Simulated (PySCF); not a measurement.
# [Th(C7H7)Cl2]−: forces at shaken geometries

How stiff is [Th(C7H7)Cl2]−? Its atoms are displaced at random by several amounts. The species was built from a template and needn't be a known compound.

The runs use PySCF 2.14.0; r2SCAN, Th Stuttgart RSC 1997 with ECP60, C def2-SVP, H def2-SVP, Cl def2-SVP; scalar-relativistic core potentials, no spin–orbit coupling.

3 further runs of the same task are left out: 2 for a known fault of the program, 1 that didn't finish.

### Step 1. Starting geometry

17 atoms, charge -1, spin multiplicity 1.

Bond lengths: Th1–C2 2.632 Å, Th1–C3 2.591 Å, Th1–C4 2.571 Å, Th1–C5 2.620 Å, Th1–C6 2.620 Å, Th1–C7 2.571 Å, Th1–C8 2.591 Å, Th1–Cl16 2.728 Å, Th1–Cl17 2.727 Å, C2–C3 1.427 Å, C2–C8 1.427 Å, C2–H9 1.096 Å, C3–C4 1.441 Å, C3–H10 1.096 Å, C4–C5 1.434 Å, C4–H11 1.095 Å, C5–C6 1.425 Å, C5–H12 1.096 Å and more. Angles: C2–Th1–C3 31.7°, C2–Th1–C4 59.5°, C2–Th1–C5 75.3°, C2–Th1–C6 75.3°, C2–Th1–C7 59.5°, C2–Th1–C8 31.7°, C2–Th1–Cl16 94.1°, C2–Th1–Cl17 171.3°, C3–Th1–C4 32.4°, C3–Th1–C5 59.4°, C3–Th1–C6 76.2°, C3–Th1–C7 77.3°, C3–Th1–C8 59.7°, C3–Th1–Cl16 103.3°, C3–Th1–Cl17 144.6°, C4–Th1–C5 32.1°, C4–Th1–C6 59.6°, C4–Th1–C7 77.8° and more.

As a file:

```
Th    0.00072    0.00000   -0.08622
C     1.64319    0.00000    1.97059
C     1.03249    1.28853    1.91056
C    -0.37103    1.61430    1.88060
C    -1.48348    0.71228    1.95193
C    -1.48348   -0.71228    1.95193
C    -0.37103   -1.61430    1.88060
C     1.03249   -1.28853    1.91056
H     2.73329    0.00000    1.85653
H     1.71827    2.13856    1.82426
H    -0.61622    2.67999    1.82102
H    -2.46900    1.17916    1.84307
H    -2.46900   -1.17916    1.84307
H    -0.61622   -2.67999    1.82102
H     1.71827   -2.13856    1.82426
Cl    2.00361    0.00000   -1.93769
Cl   -2.00288    0.00000   -1.93680
```

Formal oxidation states: Th +4. An earlier session relaxed this geometry at r2SCAN, Th Stuttgart RSC 1997 with ECP60, C def2-SVP, H def2-SVP, Cl def2-SVP (singlet, point group Cs).

Its energy there is -1598.678509 Eh.

### Step 2. Atoms moved at random, σ = 0.06 Å

Input file run.py (the lines that set the calculation):

```python
mol = gto.M(atom='''
Th    -0.07688     0.02885    -0.06347
C      1.70682     0.00503     1.97099
C      1.02486     1.31857     1.82897
C     -0.31192     1.57564     1.96679
C     -1.51458     0.76394     1.85644
C     -1.47744    -0.63761     1.90959
C     -0.41812    -1.72636     1.90886
C      1.15072    -1.32983     1.91920
H      2.69474    -0.01156     1.80874
H      1.70225     2.18919     1.81963
H     -0.58262     2.67627     1.82185
H     -2.43662     1.21436     1.84433
H     -2.56115    -1.26288     1.94083
H     -0.63716    -2.72162     1.77293
H      1.67596    -2.10737     1.84106
Cl     2.05505     0.04742    -1.87787
Cl    -1.99391    -0.02205    -1.93958''',
    basis={'Th': 'Stuttgart RSC 1997', 'C': 'def2-SVP', 'H': 'def2-SVP', 'Cl': 'def2-SVP'},
    ecp={'Th': 'Stuttgart RSC 1997'},
    charge=-1, spin=0)
mf = dft.RKS(mol, xc='R2SCAN')
mf.grids.atom_grid = (50, 194)  # f atoms: unpruned, at least (60, 302)
mf = mf.density_fit()  # fitting sets: Th AutoAux, C def2-universal-JKFIT, H def2-universal-JKFIT, Cl def2-universal-JKFIT
mf.conv_tol = 1e-08; mf.max_cycle = 55
mf.kernel(dm0)  # dm0: the density of the relaxed state
```

The run is started by

```bash
$ OMP_NUM_THREADS=4 python run.py
```

Standard output:

```text
init E= -1598.54268043913
  HOMO = -0.0390950948788838  LUMO = 0.051483217886955  gap/eV = 2.46476
cycle= 1 E= -1598.56054107851  delta_E= -0.0179  |g|= 0.288  |ddm|= 1.48
  HOMO = 0.0175759423861983  LUMO = 0.0734223872645478  gap/eV = 1.51966
cycle= 2 E= -1598.47612403191  delta_E= 0.0844  |g|= 0.616  |ddm|= 1.44
  HOMO = -0.00403093743532468  LUMO = 0.0760697133930671  gap/eV = 2.17965
cycle= 3 E= -1598.58121591553  delta_E= -0.105  |g|= 0.113  |ddm|= 1.05
  HOMO = -0.00893284818352408  LUMO = 0.069949385939839  gap/eV = 2.14649
cycle= 4 E= -1598.58415154203  delta_E= -0.00294  |g|= 0.0428  |ddm|= 0.254
  HOMO = -0.00706635072037642  LUMO = 0.0717992546795828  gap/eV = 2.14604
cycle= 5 E= -1598.58455545636  delta_E= -0.000404  |g|= 0.0137  |ddm|= 0.0892
  HOMO = -0.0073198918461721  LUMO = 0.0710814505843894  gap/eV = 2.13341
cycle= 6 E= -1598.58458457272  delta_E= -2.91e-05  |g|= 0.00769  |ddm|= 0.0314
  HOMO = -0.00739518334133671  LUMO = 0.0713899795716839  gap/eV = 2.14385
cycle= 7 E= -1598.58460088914  delta_E= -1.63e-05  |g|= 0.00244  |ddm|= 0.0166
  HOMO = -0.00738561083506839  LUMO = 0.0713252530751033  gap/eV = 2.14183
cycle= 8 E= -1598.5846023385  delta_E= -1.45e-06  |g|= 0.000566  |ddm|= 0.00429
  HOMO = -0.0073794804891833  LUMO = 0.0713423375357956  gap/eV = 2.14213
cycle= 9 E= -1598.58460240832  delta_E= -6.98e-08  |g|= 0.000349  |ddm|= 0.00159
  HOMO = -0.00738592557048195  LUMO = 0.0713302508519615  gap/eV = 2.14198
cycle= 10 E= -1598.5846024375  delta_E= -2.92e-08  |g|= 5.6e-05  |ddm|= 0.000556
  HOMO = -0.00738677527047205  LUMO = 0.0713327694188057  gap/eV = 2.14207
cycle= 11 E= -1598.5846024379  delta_E= -3.97e-10  |g|= 3.64e-05  |ddm|= 0.000165
  HOMO = -0.0073854216262137  LUMO = 0.0713311760359664  gap/eV = 2.14199
Extra cycle  E= -1598.58460243644  delta_E= 1.46e-09  |g|= 8.19e-05  |ddm|= 0.000183
converged SCF energy = -1598.58460243644
```

Run time: 51 s. Hardware: 4 threads of Arm Neoverse N1, shared host.

It gives: E = -1598.584602 Eh (+2.555 eV from the relaxed state), HOMO -0.20 eV, LUMO 1.94 eV, Mulliken charge on Th1 +0.11 e, largest force component 8.885 eV/Å. 

```csv
atom,Fx,Fy,Fz (eV/Å)
Th1,1.456,-0.822,-0.663
C2,-5.061,-0.115,0.044
C3,3.575,-2.406,0.997
C4,-4.225,3.036,-0.848
C5,4.002,-1.240,1.387
C6,-2.700,-5.778,0.552
C7,3.485,7.218,0.031
C8,-8.885,6.836,0.460
H9,4.295,0.308,-0.639
H10,-0.147,-0.290,-0.161
H11,0.359,-1.038,0.226
H12,-2.383,1.362,-0.087
H13,2.518,2.048,-0.363
H14,-0.854,-2.547,-0.204
H15,5.174,-6.610,-0.735
Cl16,-0.372,0.018,0.245
Cl17,-0.238,0.020,-0.241
```

### Step 3. Atoms moved at random, σ = 0.15 Å

Input file run.py (the lines that set the calculation):

```python
mol = gto.M(atom='''
Th    -0.15069     0.30663    -0.02967
C      1.76465     0.02368     2.06018
C      1.09842     1.19056     1.80179
C     -0.56639     1.51883     2.03362
C     -1.14458     0.89528     2.28576
C     -1.38711    -0.42214     1.86539
C     -0.41539    -1.75598     1.76676
C      1.10420    -1.28667     1.95162
H      2.51624    -0.05421     1.84312
H      1.81900     2.03972     1.69882
H     -0.62857     2.72425     1.57620
H     -2.50246     1.02565     2.02369
H     -2.57465    -1.57398     2.02723
H     -0.70327    -2.70767     1.59915
H      1.84443    -2.30275     1.70122
Cl     2.18221     0.22994    -1.94603
Cl    -2.25605     0.14884    -1.92957''',
    basis={'Th': 'Stuttgart RSC 1997', 'C': 'def2-SVP', 'H': 'def2-SVP', 'Cl': 'def2-SVP'},
    ecp={'Th': 'Stuttgart RSC 1997'},
    charge=-1, spin=0)
mf = dft.RKS(mol, xc='R2SCAN')
mf.grids.atom_grid = (50, 194)  # f atoms: unpruned, at least (60, 302)
mf = mf.density_fit()  # fitting sets: Th AutoAux, C def2-universal-JKFIT, H def2-universal-JKFIT, Cl def2-universal-JKFIT
mf.conv_tol = 1e-08; mf.max_cycle = 55
mf.kernel(dm0)  # dm0: the density of the relaxed state
```

The run is started by

```bash
$ OMP_NUM_THREADS=4 python run.py
```

Standard output:

```text
init E= -1597.36039187628
  HOMO = -0.324531464892436  LUMO = -0.321321724948698  gap/eV = 0.08734
cycle= 1 E= -1596.0320312696  delta_E= 1.33  |g|= 2.28  |ddm|= 10.9
  HOMO = 0.124312777053167  LUMO = 0.139415768494534  gap/eV = 0.41097
cycle= 2 E= -1565.93582967321  delta_E= 30.1  |g|=  7.4  |ddm|= 35.2
  HOMO = -0.000328858127273901  LUMO = 0.0509163162491764  gap/eV = 1.39445
cycle= 3 E= -1597.01963527548  delta_E= -31.1  |g|= 1.36  |ddm|= 35.8
  HOMO = -0.0624605101701126  LUMO = -0.0589143685209052  gap/eV = 0.09650
cycle= 4 E= -1594.94750366369  delta_E= 2.07  |g|= 3.38  |ddm|=    6
  HOMO = -0.00783151761744472  LUMO = 0.0117034323512476  gap/eV = 0.53157
cycle= 5 E= -1597.40645103431  delta_E= -2.46  |g|= 0.851  |ddm|= 3.88
  HOMO = -0.0174670563195405  LUMO = 0.0272063194370037  gap/eV = 1.21562
cycle= 6 E= -1597.56360815109  delta_E= -0.157  |g|= 0.393  |ddm|= 2.86
  HOMO = -0.00334992002425238  LUMO = 0.0308088024664607  gap/eV = 0.92951
cycle= 7 E= -1597.6031387985  delta_E= -0.0395  |g|= 0.155  |ddm|= 1.19
  HOMO = -0.00698604729209784  LUMO = 0.0327464557424447  gap/eV = 1.08118
cycle= 8 E= -1597.60938641239  delta_E= -0.00625  |g|= 0.0445  |ddm|= 0.561
  HOMO = -0.0052689843274013  LUMO = 0.0323405916189267  gap/eV = 1.02341
cycle= 9 E= -1597.6097322383  delta_E= -0.000346  |g|= 0.0243  |ddm|= 0.137
  HOMO = -0.0064730153203828  LUMO = 0.0331458609388473  gap/eV = 1.07808
cycle= 10 E= -1597.60989119927  delta_E= -0.000159  |g|= 0.00807  |ddm|= 0.121
  HOMO = -0.00619060961019713  LUMO = 0.0329516066839344  gap/eV = 1.06511
cycle= 11 E= -1597.60990709972  delta_E= -1.59e-05  |g|= 0.00369  |ddm|= 0.0348
  HOMO = -0.00615639653461764  LUMO = 0.0329540754255107  gap/eV = 1.06425
cycle= 12 E= -1597.60991018845  delta_E= -3.09e-06  |g|= 0.00164  |ddm|= 0.00883
  HOMO = -0.0062378397597187  LUMO = 0.0329064400872444  gap/eV = 1.06517
cycle= 13 E= -1597.60991086804  delta_E= -6.8e-07  |g|= 0.000546  |ddm|= 0.00344
  HOMO = -0.0062363666818066  LUMO = 0.0329164714516561  gap/eV = 1.06540
cycle= 14 E= -1597.60991094953  delta_E= -8.15e-08  |g|= 0.000126  |ddm|= 0.00177
  HOMO = -0.00623218521139035  LUMO = 0.0329197973616147  gap/eV = 1.06538
cycle= 15 E= -1597.60991095342  delta_E= -3.89e-09  |g|= 6.4e-05  |ddm|= 0.000385
  HOMO = -0.00623430608355569  LUMO = 0.0329210543120432  gap/eV = 1.06547
Extra cycle  E= -1597.60991094791  delta_E= 5.51e-09  |g|= 0.000152  |ddm|= 0.000426
converged SCF energy = -1597.60991094791
```

Run time: 62 s. Hardware: 4 threads of Arm Neoverse N1, shared host.

It gives: E = -1597.609911 Eh (+29.078 eV from the relaxed state), HOMO -0.17 eV, LUMO 0.90 eV, Mulliken charge on Th1 +0.31 e, largest force component 79.650 eV/Å. 

```csv
atom,Fx,Fy,Fz (eV/Å)
Th1,0.985,-3.385,-2.258
C2,-28.421,-3.084,6.490
C3,-1.474,5.167,-0.057
C4,73.737,79.650,-28.623
C5,-74.297,-74.177,27.381
C6,-1.642,-10.481,0.060
C7,4.547,10.206,0.944
C8,-0.481,-3.559,-1.640
H9,27.230,-2.195,-7.166
H10,-1.112,0.210,0.338
H11,0.261,-2.723,1.597
H12,2.251,0.534,0.994
H13,1.782,3.734,-0.130
H14,-1.212,-3.394,-0.290
H15,-1.601,3.086,0.794
Cl16,-1.201,0.057,0.963
Cl17,0.648,0.355,0.602
```

### Step 4. Atoms moved at random, σ = 0.15 Å

Input file run.py (the lines that set the calculation):

```python
mol = gto.M(atom='''
Th    -0.14694     0.15255     0.01476
C      1.36407    -0.14200     1.85703
C      1.10809     1.50090     1.72212
C     -0.42352     1.44026     1.72314
C     -1.14875     0.47208     2.07018
C     -1.65076    -0.81598     1.89966
C     -0.23694    -1.60550     1.92820
C      1.16958    -1.14440     2.04935
H      2.84876     0.08158     1.65607
H      1.59300     2.39164     1.81605
H     -0.63652     2.78612     1.85457
H     -2.58667     1.17537     1.98506
H     -2.54926    -1.31163     1.91034
H     -0.79330    -3.03109     1.82983
H      1.57177    -2.14822     1.91091
Cl     2.29237     0.00063    -1.99939
Cl    -1.77499     0.19770    -1.89859''',
    basis={'Th': 'Stuttgart RSC 1997', 'C': 'def2-SVP', 'H': 'def2-SVP', 'Cl': 'def2-SVP'},
    ecp={'Th': 'Stuttgart RSC 1997'},
    charge=-1, spin=0)
mf = dft.RKS(mol, xc='R2SCAN')
mf.grids.atom_grid = (50, 194)  # f atoms: unpruned, at least (60, 302)
mf = mf.density_fit()  # fitting sets: Th AutoAux, C def2-universal-JKFIT, H def2-universal-JKFIT, Cl def2-universal-JKFIT
mf.conv_tol = 1e-08; mf.max_cycle = 55
mf.kernel(dm0)  # dm0: the density of the relaxed state
```

The run is started by

```bash
$ OMP_NUM_THREADS=4 python run.py
```

Standard output:

```text
init E= -1597.59874176205
  HOMO = -0.365787782831904  LUMO = -0.352577507823685  gap/eV = 0.35947
cycle= 1 E= -1597.02413092431  delta_E= 0.575  |g|= 1.87  |ddm|= 5.66
  HOMO = 0.151314559671776  LUMO = 0.180604259540854  gap/eV = 0.79701
cycle= 2 E= -1589.02627831238  delta_E=    8  |g|= 5.26  |ddm|=   40
  HOMO = -0.0639327591564358  LUMO = -0.00288142836048477  gap/eV = 1.66129
cycle= 3 E= -1597.91096498704  delta_E= -8.88  |g|= 0.479  |ddm|= 39.7
  HOMO = -0.0379395135968614  LUMO = 0.0125600363172612  gap/eV = 1.37416
cycle= 4 E= -1597.85819151106  delta_E= 0.0528  |g|= 0.648  |ddm|= 1.74
  HOMO = -0.0298004212820367  LUMO = 0.0244658709595857  gap/eV = 1.47666
cycle= 5 E= -1597.96083677805  delta_E= -0.103  |g|= 0.233  |ddm|= 1.24
  HOMO = -0.0309066006602207  LUMO = 0.0223313588842876  gap/eV = 1.44868
cycle= 6 E= -1597.97506569313  delta_E= -0.0142  |g|= 0.0581  |ddm|= 0.491
  HOMO = -0.0327316331202697  LUMO = 0.0212974713840249  gap/eV = 1.47021
cycle= 7 E= -1597.97553273201  delta_E= -0.000467  |g|= 0.043  |ddm|= 0.184
  HOMO = -0.0344058672334562  LUMO = 0.0197984297463876  gap/eV = 1.47497
cycle= 8 E= -1597.97596645683  delta_E= -0.000434  |g|= 0.0143  |ddm|= 0.106
  HOMO = -0.0342746069022294  LUMO = 0.0195182153941725  gap/eV = 1.46378
cycle= 9 E= -1597.97601789008  delta_E= -5.14e-05  |g|= 0.00628  |ddm|= 0.0344
  HOMO = -0.0344633155950302  LUMO = 0.0196475420020676  gap/eV = 1.47243
cycle= 10 E= -1597.97602738262  delta_E= -9.49e-06  |g|= 0.00189  |ddm|= 0.0162
  HOMO = -0.0344249928300816  LUMO = 0.019558192783913  gap/eV = 1.46896
cycle= 11 E= -1597.97602855057  delta_E= -1.17e-06  |g|= 0.000644  |ddm|= 0.00717
  HOMO = -0.0344338205367239  LUMO = 0.0195772856854679  gap/eV = 1.46972
cycle= 12 E= -1597.97602871139  delta_E= -1.61e-07  |g|= 0.000206  |ddm|= 0.00232
  HOMO = -0.0344370145211982  LUMO = 0.0195720664567149  gap/eV = 1.46966
cycle= 13 E= -1597.97602872264  delta_E= -1.12e-08  |g|= 8.41e-05  |ddm|= 0.000557
  HOMO = -0.0344383899861227  LUMO = 0.0195712596694968  gap/eV = 1.46968
cycle= 14 E= -1597.97602872454  delta_E= -1.9e-09  |g|= 2.09e-05  |ddm|= 0.000218
  HOMO = -0.0344390323900983  LUMO = 0.0195712241685302  gap/eV = 1.46969
Extra cycle  E= -1597.97602872405  delta_E= 4.91e-10  |g|= 4.62e-05  |ddm|= 0.00011
converged SCF energy = -1597.97602872405
```

It took 59 s on 4 threads of Arm Neoverse N1, shared host.

It gives: E = -1597.976029 Eh (+19.115 eV from the relaxed state), HOMO -0.94 eV, LUMO 0.53 eV, Mulliken charge on Th1 +0.22 e, largest force component 47.049 eV/Å. 

```csv
atom,Fx,Fy,Fz (eV/Å)
Th1,3.817,-3.914,-6.164
C2,18.704,47.049,-6.187
C3,-5.457,-8.710,-0.821
C4,6.146,14.157,2.360
C5,-13.912,-2.213,4.461
C6,9.735,0.831,0.697
C7,-6.732,-4.867,-1.272
C8,-12.638,-41.958,6.353
H9,-3.033,-0.658,0.345
H10,2.267,2.019,0.558
H11,-0.203,-3.818,-0.374
H12,2.336,-1.073,0.017
H13,-2.356,-0.820,0.215
H14,2.548,3.549,0.339
H15,1.719,0.132,0.343
Cl16,-1.192,0.030,0.970
Cl17,-1.753,0.264,-1.838
```

### Step 5. The displacements side by side

| σ (Å) | energy rise (eV) | harmonic estimate −½ F·u (eV) | largest force component (eV/Å) |
| --- | --- | --- | --- |
| 0.06 | 2.555 | 2.550 | 8.88 |
| 0.15 | 29.078 | 37.417 | 79.65 |
| 0.15 | 19.115 | 17.431 | 47.05 |

Every displacement raises the energy. For a harmonic well the rise equals −½ F·u; the two differ by at most 29 % here (a move with σ = 0.15 Å), from anharmonicity, the grid and the small forces left at the relaxed point. These are double-zeta-type bases without diffuse functions. Spin–orbit coupling is left out.
